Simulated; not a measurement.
## CH4AlOPS, SMILES O[PH][Al]1[CH2][S]1: a single point from an input written key by key, step by step

With the program's Python interface.

Contents of `ch4alops.yaml`:
```yaml
crystal:
  periodic: [false, false, false]
  atoms:
    - { symbol: O, position_ang: [-0.2186, 1.8007, -1.4442] }
    - { symbol: P, position_ang: [1.0875, 1.8444, -0.3764] }
    - { symbol: Al, position_ang: [0.6998, -0.3441, 0.3178] }
    - { symbol: C, position_ang: [-0.5676, -1.4818, 1.0722] }
    - { symbol: S, position_ang: [0.1255, -2.523, -0.2249] }
    - { symbol: H, position_ang: [-1.0081, 2.2498, -0.927] }
    - { symbol: H, position_ang: [2.0639, 1.4608, -1.4034] }
    - { symbol: H, position_ang: [-1.6486, -1.1929, 0.8283] }
    - { symbol: H, position_ang: [-0.4454, -1.8603, 2.1406] }
basis:
  gaussian: { orbitals: def2-SVP }
correlation:
  method: mp2
```

Typed at the interpreter:
```pycon
>>> import dft as az
>>> session = az.Session.from_deck("ch4alops.yaml")
>>> rep = session.plan(threads=1).execute().report
>>> for key in ("converged", "free_energy_ev", "reference_energy_ev", "n_frozen", "n_occupied", "n_virtual"):
...     print(f"{key:22s} {rep[key]}")
...
converged              True
free_energy_ev         -29808.373433715944
reference_energy_ev    -29791.22066868909
n_frozen               17
n_occupied             [14, 14]
n_virtual              [71, 71]
>>> symbols = ["O", "P", "Al", "C", "S", "H", "H", "H", "H"]
>>> parts = rep["correlation"]
>>> for name in ("random_phase", "coupled_cluster", "perturbative"):
...     if name in parts:
...         print(f"{name:16s} {parts[name]['energy']['hartree']:12.7f} Ha")
...
>>> if "second_order" in parts:
...     pair = parts["second_order"]
...     print(f"MP2 same spin {pair['same_spin']['hartree']:.7f} Ha, opposite spin {pair['opposite_spin']['hartree']:.7f} Ha")
...
MP2 same spin -0.1554304 Ha, opposite spin -0.4749221 Ha
>>> field = rep["mean_field"]
>>> print("<S^2> =", round(abs(field["state"]["spin_squared"]), 4), " all-electron relativity setting:", field["relativity"])
<S^2> = 0.0  all-electron relativity setting: none
>>> print("passes:", field["passes"])
passes: {'evaluations': 11, 'products': 36}
>>> if "symmetry" in field:
...     print("occupied orbitals by irrep:", field["symmetry"]["occupied"])
...
occupied orbitals by irrep: [{'A': 31}, {'A': 31}]
```

Notes:
- Total energies depend on the basis set; only differences at equal settings carry meaning.
- The geometry is a force-field or estimated start, not a minimum of this method, and the basis set is short of its limit.
- The whole script took 2 s on 1 thread of Arm Neoverse V1 (shared host), peak memory 0.22 GiB.
